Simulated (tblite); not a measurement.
# IPEA1-xTB run of CH8OSSi2 (SMILES CO[SiH2]S[SiH3])

What is the vertical singlet–triplet gap of CH8OSSi2 at IPEA1-xTB? 

The calculation is run with tblite 0.8.0.

32 further runs of the same task are left out: 32 set aside as unsound or not needed.

**1. Starting point**

CH8OSSi2 has 13 atoms, charge 0, and is taken as a singlet. SMILES: `CO[SiH2]S[SiH3]`. Geometry: relaxed at PBE0-D4/def2-TZVP. This is one conformer, not always the lowest.

Bond lengths: C1–O2 1.410 Å, O2–Si3 1.633 Å, Si3–S4 2.139 Å, S4–Si5 2.136 Å, C1–H6 1.095 Å, C1–H7 1.096 Å, C1–H8 1.091 Å, Si3–H9 1.490 Å, Si3–H10 1.477 Å, Si5–H11 1.483 Å, Si5–H12 1.486 Å, Si5–H13 1.484 Å. Some angles: C1–O2–Si3 123.9°, O2–Si3–S4 112.6°, Si3–S4–Si5 97.7°, O2–C1–H6 111.1°, O2–C1–H7 111.4°, O2–C1–H8 108.1°, O2–Si3–H9 110.6°, O2–Si3–H10 105.7°, S4–Si3–H9 107.1°, S4–Si3–H10 108.6°.

**2. Energy and gradient at IPEA1-xTB**

molecule.xyz

```xyz
13

C     -1.821000     0.943600     0.393600
O     -0.679600     1.770200     0.336900
Si     0.847200     1.208300     0.196500
S      1.133400     0.036200    -1.569300
Si     1.029900    -1.891700    -0.654600
H     -1.937800     0.369300    -0.531000
H     -1.768100     0.246000     1.237300
H     -2.695200     1.582600     0.523500
H      1.196100     0.342600     1.357400
H      1.707800     2.405100     0.112100
H      1.012500    -2.876800    -1.763300
H     -0.207700    -2.031300     0.155800
H      2.203100    -2.138800     0.219800
```

script.py

```python
"""IPEA1-xTB energy and gradient"""
import json
import numpy as np
from tblite.interface import Calculator
from tblite.interface import symbols_to_numbers

symbols = list(map(str, np.loadtxt("molecule.xyz", skiprows=2, usecols=0, dtype=str, ndmin=1)))
numbers = np.array(symbols_to_numbers(symbols))
positions = np.loadtxt("molecule.xyz", skiprows=2, usecols=(1, 2, 3), ndmin=2) / 0.5291772

tb = Calculator("IPEA1-xTB", numbers, positions, charge=0, uhf=0)
tb.set("verbosity", 0)
tb.set("accuracy", 0.1)
tb.add("spin-polarization", 1.0)
result = tb.singlepoint()

print(f"Energy: {result.get('energy') * 627.5095:.8f} kcal/mol")
eps = np.atleast_2d(result.get("orbital-energies")) * 27.211386
occ = np.atleast_2d(result.get("orbital-occupations"))
filled = occ.sum(axis=0) if eps.shape[0] == 1 else occ[0]
homo = np.nonzero(filled > 0.5)[0].max()
print("  MO   occupation   energy/eV")
for i in range(max(0, homo - 4), min(eps.shape[1], homo + 5)):
    print(f"{i + 1:4d} {filled[i]:10.4f} {eps[0, i]:12.4f}")
mu = result.get("dipole") * 2.541746
print(f"|mu|: {np.linalg.norm(mu):.4f} D, components " + " ".join(f"{c:.4f}" for c in mu))
q = result.get("charges")
g = result.get("gradient")
print("atom     charge      dE/dx        dE/dy        dE/dz   (Eh/bohr)")
for i, s in enumerate(symbols):
    print(f"{s:<2}{i + 1:<3} {q[i]:9.4f} {g[i, 0]:12.7f} {g[i, 1]:12.7f} {g[i, 2]:12.7f}")
print(f"gradient norm {np.linalg.norm(g):.6f} Eh/bohr")
out = {k: np.asarray(result.get(k)).tolist() for k in ("energy", "gradient", "charges", "dipole", "orbital-energies", "orbital-occupations")}
out.update(symbols=symbols, positions=(positions * 0.529177210903).tolist())
json.dump(out, open("results.json", "w"))
```

Command:

```console
$ python script.py
```

Log:

```text
Energy: -12186.70129901 kcal/mol
  MO   occupation   energy/eV
  12     1.0000     -12.9921
  13     1.0000     -12.8365
  14     1.0000     -12.4924
  15     1.0000     -12.1513
  16     1.0000     -11.8613
  17     0.0000      -6.3267
  18     0.0000      -5.5996
  19     0.0000      -5.2019
  20     0.0000      -4.9857
|mu|: 2.2762 D, components -1.5858 -0.8852 1.3721
atom     charge      dE/dx        dE/dy        dE/dz   (Eh/bohr)
C 1      0.0411    0.0174110   -0.0052429   -0.0031639
O 2     -0.2437   -0.0352458    0.0227654    0.0044523
Si3      0.2718   -0.0044067   -0.0126045   -0.0113522
S 4     -0.1598    0.0013769    0.0139702   -0.0156273
Si5      0.1844    0.0009531    0.0001032    0.0015853
H 6      0.0479   -0.0007697   -0.0005639   -0.0025789
H 7      0.0436   -0.0000673   -0.0020928    0.0037444
H 8      0.0416    0.0031803    0.0008548   -0.0001545
H 9     -0.0401    0.0044411   -0.0155581    0.0152803
H 10    -0.0341    0.0147765    0.0165535   -0.0007264
H 11    -0.0494   -0.0004303   -0.0150027   -0.0162577
H 12    -0.0541   -0.0184896   -0.0005488    0.0117653
H 13    -0.0493    0.0172704   -0.0026333    0.0130332
gradient norm 0.073096 Eh/bohr
```

Run time: 0.18 s. Hardware: 1 thread of Intel Xeon at 2.70GHz, shared host.

**3. The triplet at the same level**

geom.xyz

```xyz
13

C     -1.821000     0.943600     0.393600
O     -0.679600     1.770200     0.336900
Si     0.847200     1.208300     0.196500
S      1.133400     0.036200    -1.569300
Si     1.029900    -1.891700    -0.654600
H     -1.937800     0.369300    -0.531000
H     -1.768100     0.246000     1.237300
H     -2.695200     1.582600     0.523500
H      1.196100     0.342600     1.357400
H      1.707800     2.405100     0.112100
H      1.012500    -2.876800    -1.763300
H     -0.207700    -2.031300     0.155800
H      2.203100    -2.138800     0.219800
```

run.py

```python
import json
import numpy as np
from ase.io import read
from tblite.ase import TBLite
from ase.units import Hartree
from ase.units import Debye

system = read("geom.xyz")
start = system.get_positions()

system.calc = TBLite(
    method="IPEA1-xTB",
    multiplicity=3,
    accuracy=0.1,
    spin_polarization=1.0,
)
print(f"Potential energy: {system.get_potential_energy() / Hartree:.6f} Eh")
print(f"Dipole: {np.linalg.norm(system.get_dipole_moment()) / Debye:.4f} D")
print("Charges:", np.round(system.get_charges(), 4))
print("Forces (eV/angstrom):")
for a, F in zip(system, system.get_forces()):
    print(f"{a.symbol:<2} {F[0]:11.6f} {F[1]:11.6f} {F[2]:11.6f}")
json.dump(dict(energy=system.get_potential_energy(), forces=system.get_forces().tolist(), dipole=system.get_dipole_moment().tolist(), charges=system.get_charges().tolist(),
               symbols=system.get_chemical_symbols(), start=start.tolist(), final=system.positions.tolist()), open("results.json", "w"))
```

Command:

```console
$ python run.py
```

Log:

```text
------------------------------------------------------------
  cycle        total energy    energy error   density error
------------------------------------------------------------
      1     -18.95961609585  -1.9125375E+01   3.0731694E-01
      2     -18.77353622413   1.8607987E-01   2.4601068E-01
      3     -18.90660002719  -1.3306380E-01   1.7999020E-01
      4     -19.12729377605  -2.2069375E-01   6.9355345E-02
      5     -19.20142424592  -7.4130470E-02   4.0161721E-02
      6     -19.20318045869  -1.7562128E-03   3.2415823E-02
      7     -19.20553335282  -2.3528941E-03   1.7337045E-02
      8     -19.20427615799   1.2571948E-03   2.5140822E-02
      9     -19.20669569765  -2.4195397E-03   1.1749153E-02
     10     -19.20742123667  -7.2553902E-04   6.0491234E-03
     11     -19.20755145244  -1.3021577E-04   1.1759041E-03
     12     -19.20754184947   9.6029730E-06   1.6051015E-03
     13     -19.20755745984  -1.5610372E-05   5.0607718E-04
     14     -19.20755929866  -1.8388183E-06   1.0636882E-04
     15     -19.20755909632   2.0234371E-07   1.6875077E-04
     16     -19.20755935697  -2.6064999E-07   2.1162425E-05
     17     -19.20755935677   1.9683100E-10   2.9441678E-05
     18     -19.20755936023  -3.4607517E-09   9.6902990E-06
     19     -19.20755936085  -6.1950800E-10   2.6867344E-06
     20     -19.20755936086  -9.6278541E-12   2.1474655E-06
     21     -19.20755936089  -3.0503600E-11   1.2044833E-07
------------------------------------------------------------

 total:                                   0.032 sec
Potential energy: -19.207559 Eh
Dipole: 1.0992 D
Charges: [ 0.0285 -0.2316  0.2249 -0.0023  0.0883  0.0286  0.0181  0.0123 -0.0279
 -0.045  -0.0512 -0.0179 -0.0249]
Forces (eV/angstrom):
C    -0.635623    0.524477    0.309332
O     0.922344   -1.675743   -0.316459
Si    0.066894    1.821760    0.950233
S    -0.089689    0.087778    0.237074
Si    0.296017   -1.847791    0.109196
H    -0.106031    0.139631    0.191895
H    -0.093468    0.166144   -0.283209
H    -0.131543   -0.141769   -0.052611
H     0.131917    0.890569   -1.063026
H    -0.290026   -1.231782    0.293490
H    -0.020336    0.719387    0.874394
H     0.888290    0.310004   -0.637872
H    -0.938746    0.237336   -0.612437
```

It took 0.79 s on 1 thread of Intel Xeon at 2.70GHz, shared host; peak memory 0.091 GiB.

**4. What came out**

Level: IPEA1-xTB.

| quantity | value |
| --- | --- |
| singlet: total energy | -19.42074 Eh |
| singlet: dipole moment | 2.28 D |
| singlet: HOMO energy | -11.86 eV |
| singlet: LUMO energy | -6.33 eV |
| singlet: HOMO–LUMO gap | 5.53 eV |
| singlet: largest force on an atom | 2.170 eV/Å |
| triplet: total energy | -19.20756 Eh |
| triplet: dipole moment | 1.10 D |
| triplet: largest force on an atom | 2.056 eV/Å |
| vertical energy of the triplet above the singlet | 5.801 eV |

**Reading.** At this shape the triplet lies 5.80 eV (560 kJ/mol) above the singlet. The largest force (singlet) is 2.17 eV/Å: the shape isn't a stationary point for this species at this level. Mulliken charges (triplet) run from -0.23 on O2 to +0.22 on Si3.
